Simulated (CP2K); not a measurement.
# PM6 run of [SiF5]− (SMILES F[Si-](F)(F)(F)F), part 2 of 2

CP2K 2026.2. The steps go on from the part before.

## 3. Doublet neutral SiF5 at the same level

molecule.xyz reads:

```xyz
6

F     -0.716900    -1.106000     1.023500
Si     0.000000     0.000000     0.000000
F     -1.466700     0.583500    -0.396400
F      0.651500    -1.218400    -0.860200
F      0.716500     1.105800    -1.024000
F      0.815500     0.635100     1.257000
```

qs.inp reads:

```
&GLOBAL
 PROJECT qs
 RUN_TYPE ENERGY
 PRINT_LEVEL MEDIUM
&END GLOBAL

&FORCE_EVAL
 METHOD Quickstep
 &DFT
  CHARGE 0
  MULTIPLICITY 2
  UNRESTRICTED_KOHN_SHAM T
  ! Quickstep
  &QS
   METHOD PM6
   EPS_DEFAULT 1.0E-10
   &SE
    &COULOMB
     CUTOFF [angstrom] 50
     RC_RANGE [angstrom] 0
    &END COULOMB
    &EXCHANGE
     CUTOFF [angstrom] 50
     RC_RANGE [angstrom] 0
    &END EXCHANGE
   &END SE
  &END QS
  &POISSON
   PERIODIC NONE
   POISSON_SOLVER ANALYTIC
  &END POISSON
  &SCF
   SCF_GUESS ATOMIC
   EPS_SCF 1.0E-06
   MAX_SCF 40
   &OT ON
    MINIMIZER CG
    PRECONDITIONER FULL_SINGLE_INVERSE
   &END OT
   &OUTER_SCF
    EPS_SCF 1.0E-06
    MAX_SCF 10
   &END OUTER_SCF
  &END SCF
  &PRINT
   &MOMENTS
    PERIODIC F
    REFERENCE COM
    MAX_MOMENT 1
   &END MOMENTS
   &MO_CUBES
    NLUMO 3
    NHOMO -1
    WRITE_CUBE F
   &END MO_CUBES
   &HIRSHFELD OFF
   &END HIRSHFELD
  &END PRINT
 &END DFT
 &SUBSYS
  ! vacuum box
  &CELL
   ABC [angstrom] 14.3 14.3 14.3
   PERIODIC NONE
  &END CELL
  &TOPOLOGY
   COORD_FILE_NAME molecule.xyz
   COORD_FILE_FORMAT XYZ
   &CENTER_COORDINATES
   &END CENTER_COORDINATES
  &END TOPOLOGY
 &END SUBSYS
&END FORCE_EVAL
```

Started as:

```
$ OMP_NUM_THREADS=1 cp2k.psmp -i qs.inp -o qs.out
```

Log:

```text
CP2K| version string:                                       CP2K version 2026.2
 CP2K| Input file name                                                    qs.inp

 GLOBAL| Basis set file name                                           BASIS_SET
 GLOBAL| Potential file name                                           POTENTIAL
 GLOBAL| Coordinate file name                                       molecule.xyz
 GLOBAL| Method name                                                        CP2K
 GLOBAL| Project name                                                         qs
 GLOBAL| Run type                                                         ENERGY
 GLOBAL| FFT library                                                       FFTW3
 GLOBAL| Diagonalization library                                       ScaLAPACK
 GLOBAL| Global print level                                               MEDIUM
 GLOBAL| Total number of message passing processes                             1
 GLOBAL| Number of threads for this process                                    1
 GLOBAL| CPU model name                                                  UNKNOWN

 CELL| Volume [angstrom^3]:                                          2924.207000
 CELL| Vector a [angstrom]:      14.300     0.000     0.000   |a| =    14.300000
 CELL| Vector b [angstrom]:       0.000    14.300     0.000   |b| =    14.300000
 CELL| Vector c [angstrom]:       0.000     0.000    14.300   |c| =    14.300000
 CELL| Angle (b,c), alpha [degree]:                                    90.000000
 CELL| Angle (a,c), beta  [degree]:                                    90.000000
 CELL| Angle (a,b), gamma [degree]:                                    90.000000
 CELL| Numerically orthorhombic:                                             YES
 CELL| Periodicity                                                          NONE

 GENERATE|  Preliminary Number of Bonds generated:                             0
 GENERATE|  Achieved consistency in connectivity generation.

                                   2008 - 2015

 SEMIEMPIRICAL|                             Coulomb Integral cutoff/taper values
 SEMIEMPIRICAL| Cutoff [a.u.]                                             94.486
 SEMIEMPIRICAL| Taper  [a.u.]                                             94.486
 SEMIEMPIRICAL| Range  [a.u.]                                              0.000

 SEMIEMPIRICAL|                            Exchange Integral cutoff/taper values
 SEMIEMPIRICAL| Cutoff [a.u.]                                             94.486
 SEMIEMPIRICAL| Taper  [a.u.]                                             94.486
 SEMIEMPIRICAL| Range  [a.u.]                                              0.000

 ATOMIC KIND INFORMATION

  1. Atomic kind: F                                     Number of atoms:       5

     Orbital Basis Set                                           Fluorine_STO-6G

       Number of orbital shell sets:                                           2
       Number of orbital shells:                                               2
       Number of primitive Cartesian functions:                               12
       Number of Cartesian basis functions:                                    4
       Number of spherical basis functions:                                    4
       Norm type:                                                              2

     AE Potential information for                                       Fluorine
       Gaussian exponent of the core charge distribution:               3.858025
       Electronic configuration (s p d ...):                       2   5   0   0

  2. Atomic kind: Si                                    Number of atoms:       1

     Orbital Basis Set                                            Silicon_STO-6G

       Number of orbital shell sets:                                           3
       Number of orbital shells:                                               3
       Number of primitive Cartesian functions:                               18
       Number of Cartesian basis functions:                                   10
       Number of spherical basis functions:                                    9
       Norm type:                                                              2

     AE Potential information for                                        Silicon
       Gaussian exponent of the core charge distribution:               1.623245
       Electronic configuration (s p d ...):                       2   2   0   0

 MOLECULE KIND INFORMATION

 All atoms are their own molecule, skipping detailed information

 TOTAL NUMBERS AND MAXIMUM NUMBERS

  Total number of            - Atomic kinds:                                   2
                             - Atoms:                                          6
                             - Shell sets:                                    13
                             - Shells:                                        13
                             - Primitive Cartesian functions:                 78
                             - Cartesian basis functions:                     30
                             - Spherical basis functions:                     29

  Maximum angular momentum of the orbital basis functions:                     2

 MODULE QUICKSTEP: ATOMIC COORDINATES IN ANGSTROM

   Atom Kind Element         X             Y             Z       Z(eff)     Mass
      1    1 F     9      6.758700      6.100300      8.057000   7.0000  18.9984
      2    2 Si   14      7.475600      7.206300      7.033500   4.0000  28.0855
      3    1 F     9      6.008900      7.789800      6.637100   7.0000  18.9984
      4    1 F     9      8.127100      5.987900      6.173300   7.0000  18.9984
      5    1 F     9      8.192100      8.312100      6.009500   7.0000  18.9984
      6    1 F     9      8.291100      7.841400      8.290500   7.0000  18.9984

 SCF PARAMETERS         Density guess:                                    ATOMIC
                        --------------------------------------------------------
                        max_scf:                                              40
                        max_scf_history:                                       0
                        max_diis:                                              4
                        --------------------------------------------------------
                        eps_scf:                                        1.00E-06
                        eps_scf_history:                                0.00E+00
                        eps_diis:                                       0.00E+00
                        eps_eigval:                                     1.00E-05
                        --------------------------------------------------------
                        level_shift [a.u.]:                             0.000000
                        --------------------------------------------------------
                        Outer loop SCF in use
                        No variables optimised in outer loop
                        eps_scf                                         1.00E-06
                        max_scf                                               10
                        No outer loop optimization
                        step_size                                       5.00E-01

 PW_GRID| Information for grid number                                          1
 PW_GRID| Cutoff [a.u.]                                                      1.0
 PW_GRID| spherical cutoff:                                                   NO
 PW_GRID|   Bounds   1             -7       7                Points:          15
 PW_GRID|   Bounds   2             -7       7                Points:          15
 PW_GRID|   Bounds   3             -7       7                Points:          15
 PW_GRID| Volume element (a.u.^3)   5.847         Volume (a.u.^3)     19733.5272
 PW_GRID| Grid span                                                    FULLSPACE

 POISSON| Solver                                                        ANALYTIC
 POISSON| Periodicity                                                       NONE

 Extrapolation method: initial_guess

 Spin 1

 Number of electrons:                                                         20
 Number of occupied orbitals:                                                 20
 Number of molecular orbitals:                                                20

 Spin 2

 Number of electrons:                                                         19
 Number of occupied orbitals:                                                 19
 Number of molecular orbitals:                                                19

 Number of orbital functions:                                                 29
 Number of independent orbital functions:                                     29

 SCF WAVEFUNCTION OPTIMIZATION

  ----------------------------------- OT ---------------------------------------
  Minimizer      : CG                  : conjugate gradient
  Preconditioner : FULL_SINGLE_INVERSE : inversion of
                                         H + eS - 2*(Sc)(c^T*H*c+const)(Sc)^T
  Precond_solver : DEFAULT
  Line search    : 2PNT                : 2 energies, one gradient
  stepsize       :    0.08000000                  energy_gap     :    0.08000000
  eps_taylor     :   0.10000E-15                  max_taylor     :             4
  ----------------------------------- OT ---------------------------------------

  Step     Update method      Time    Convergence         Total energy    Change
  ------------------------------------------------------------------------------
     1 OT CG       0.80E-01    0.0     0.14243861       -86.0471764490 -8.60E+01
     - OT LS       0.14E+00    0.0                      -87.3579926789
     2 OT CG       0.14E+00    0.0     0.09169691       -87.4944448806 -1.45E+00
     - OT LS       0.18E+00    0.0                      -88.1249954637
     3 OT CG       0.18E+00    0.0     0.08339159       -88.1553351302 -6.61E-01
     - OT LS       0.18E+00    0.0                      -88.8488589564
     4 OT CG       0.18E+00    0.0     0.05569181       -88.8487592398 -6.93E-01
     - OT LS       0.16E+00    0.0                      -89.1351656531
     5 OT CG       0.16E+00    0.0     0.03209083       -89.1381101507 -2.89E-01
     - OT LS       0.23E+00    0.0                      -89.2581086140
[... 65 lines of this table left out ...]
     - OT LS       0.33E+00    0.0                      -89.3813528429
    39 OT CG       0.33E+00    0.0     0.00190439       -89.3813857599 -6.21E-04
     - OT LS       0.35E+00    0.0                      -89.3821025259
    40 OT CG       0.35E+00    0.0     0.00201377       -89.3821039753 -7.18E-04

  Leaving inner SCF loop after reaching    40 steps.

  Core-core repulsion energy [eV]:                           3338.64231139264621
  Core Hamiltonian energy [eV]:                             -4089.61251995098064
  Two-electron integral energy [eV]:                        -3362.48106524135119
  Electronic energy [eV]:                                   -5770.85305257165692

  Total energy [eV]:                                        -2432.21074117901026

  Atomic reference energy [eV]:                              2418.01216170701491
  Heat of formation [kcal/mol]:                              -327.42704700095368

  outer SCF iter =    1 RMS gradient =   0.20E-02 energy =        -89.3821039753

  ----------------------------------- OT ---------------------------------------
  Minimizer      : CG                  : conjugate gradient
  Preconditioner : FULL_SINGLE_INVERSE : inversion of
                                         H + eS - 2*(Sc)(c^T*H*c+const)(Sc)^T
  Precond_solver : DEFAULT
  Line search    : 2PNT                : 2 energies, one gradient
  stepsize       :    0.08000000                  energy_gap     :    0.08000000
  eps_taylor     :   0.10000E-15                  max_taylor     :             4
  ----------------------------------- OT ---------------------------------------

  Step     Update method      Time    Convergence         Total energy    Change
  ------------------------------------------------------------------------------
     1 OT CG       0.80E-01    0.0     0.00302432       -89.3826405855 -5.37E-04
     - OT LS       0.32E+00    0.0                      -89.3834055683
     2 OT CG       0.32E+00    0.0     0.00196076       -89.3849483094 -2.31E-03
     - OT LS       0.10E+01    0.0                      -89.3861559899
     3 OT CG       0.10E+01    0.0     0.00241316       -89.3872725579 -2.32E-03
     - OT LS       0.41E+00    0.0                      -89.3854787954
     4 OT CG       0.41E+00    0.0     0.00148501       -89.3886265358 -1.35E-03
     - OT LS       0.10E+01    0.0                      -89.3894501563
     5 OT CG       0.10E+01    0.0     0.00176384       -89.3899120909 -1.29E-03
     - OT LS       0.48E+00    0.0                      -89.3895900896
[... 41 lines of this table left out ...]
     - OT LS       0.50E+00    0.0                      -89.3923192680
    27 OT CG       0.50E+00    0.0     0.00000139       -89.3923192682 -1.08E-09
     - OT LS       0.97E+00    0.0                      -89.3923192691
    28 OT CG       0.97E+00    0.0     0.00000094       -89.3923192693 -1.05E-09

  *** SCF run converged in    28 steps ***

  Core-core repulsion energy [eV]:                           3338.64231139264621
  Core Hamiltonian energy [eV]:                             -4088.35842224082580
  Two-electron integral energy [eV]:                        -3365.54520523277324
  Electronic energy [eV]:                                   -5771.13102485721265

  Total energy [eV]:                                        -2432.48871346456599

  Atomic reference energy [eV]:                              2418.01216170701491
  Heat of formation [kcal/mol]:                              -333.83724069583212

  outer SCF iter =    2 RMS gradient =   0.94E-06 energy =        -89.3923192693
  outer SCF loop converged in   2 iterations or  134 steps

 POPULATION ANALYSIS

 # Atom  Element  Kind  Atomic population (alpha,beta)   Net charge  Spin moment
      1     F        1           3.715614     3.311347    -0.026961     0.404267
      3     F        1           3.661066     3.603606    -0.264671     0.057460
      4     F        1           3.661070     3.603621    -0.264691     0.057449
      5     F        1           3.715618     3.311301    -0.026919     0.404317
      6     F        1           3.660950     3.603706    -0.264656     0.057244
      2     Si       2           1.585683     1.566419     0.847898     0.019263
 # Total charge and spin        20.000000    19.000000     0.000000

 SE_DIPOLE| Dipole type                                             non-periodic
 SE_DIPOLE| Moment [a.u.]           0.00011817       0.00000191       0.00028116
 SE_DIPOLE| Moment [Debye]          0.00030037       0.00000485       0.00071463
 SE_DIPOLE| Derivative [a.u.]       0.00000000       0.00000000       0.00000000

 *** WARNING in qs_scf_post_se.F:140 :: Printing of MO cube files not ***
 *** implemented for Semi-Empirical method.                           ***

 ENERGY| Total FORCE_EVAL ( QS ) energy [hartree]            -89.392319269293012

 MEMORY| Estimated peak process memory [MiB]                                 140

 -------------------------------------------------------------------------------
 ----                             MULTIGRID INFO                            ----
 -------------------------------------------------------------------------------
 total grid count     :           930              cutoff [a.u.]            1.00

 -------------------------------------------------------------------------------
 -                                                                             -
 -                                T I M I N G                                  -
 -                                                                             -
 -------------------------------------------------------------------------------
 SUBROUTINE                       CALLS  ASD         SELF TIME        TOTAL TIME
                                MAXIMUM       AVERAGE  MAXIMUM  AVERAGE  MAXIMUM
 CP2K                                 1  1.0    0.002    0.002    1.002    1.002
 qs_energies                          1  2.0    0.000    0.000    0.996    0.996
 scf_env_do_scf                       1  3.0    0.000    0.000    0.993    0.993
 scf_env_do_scf_inner_loop          134  4.0    0.006    0.006    0.976    0.976
 qs_scf_new_mos                     134  5.0    0.000    0.000    0.880    0.880
 qs_scf_loop_do_ot                  134  6.0    0.001    0.001    0.880    0.880
 ot_scf_mini                        134  7.0    0.001    0.001    0.821    0.821
 dbcsr_multiply_generic            3691 10.0    0.047    0.047    0.745    0.745
 ot_mini                            134  8.0    0.000    0.000    0.417    0.417
 qs_ot_get_derivative               136  9.0    0.000    0.000    0.375    0.375
 make_m2s                          7382 11.0    0.023    0.023    0.321    0.321
 qs_ot_get_p                        272  8.0    0.001    0.001    0.293    0.293
 qs_ot_get_derivative_diag          104 10.0    0.001    0.001    0.218    0.218
 multiply_cannon                   3691 11.0    0.120    0.120    0.199    0.199
 make_images                       7382 12.0    0.060    0.060    0.171    0.171
 -------------------------------------------------------------------------------

 -------------------------------------------------------------------------------
```

It took 1.2 s on 1 thread of Arm Neoverse V2, shared host.

## 4. Results

This closing draws on all 2 parts.

At PM6:

```
                                           quantity            value
                      singlet [SiF5]−: total energy     -89.68050 Eh
                       singlet [SiF5]−: HOMO energy         -8.11 eV
                       singlet [SiF5]−: LUMO energy          5.68 eV
                     singlet [SiF5]−: HOMO–LUMO gap         13.79 eV
                 singlet [SiF5]−: heat of formation  -514.7 kcal/mol
                 doublet neutral SiF5: total energy     -89.39232 Eh
                doublet neutral SiF5: dipole moment           0.00 D
            doublet neutral SiF5: heat of formation  -333.8 kcal/mol
vertical detachment energy (to the doublet neutral)         7.842 eV
```

Removing an electron at fixed nuclei costs 7.84 eV (757 kJ/mol).
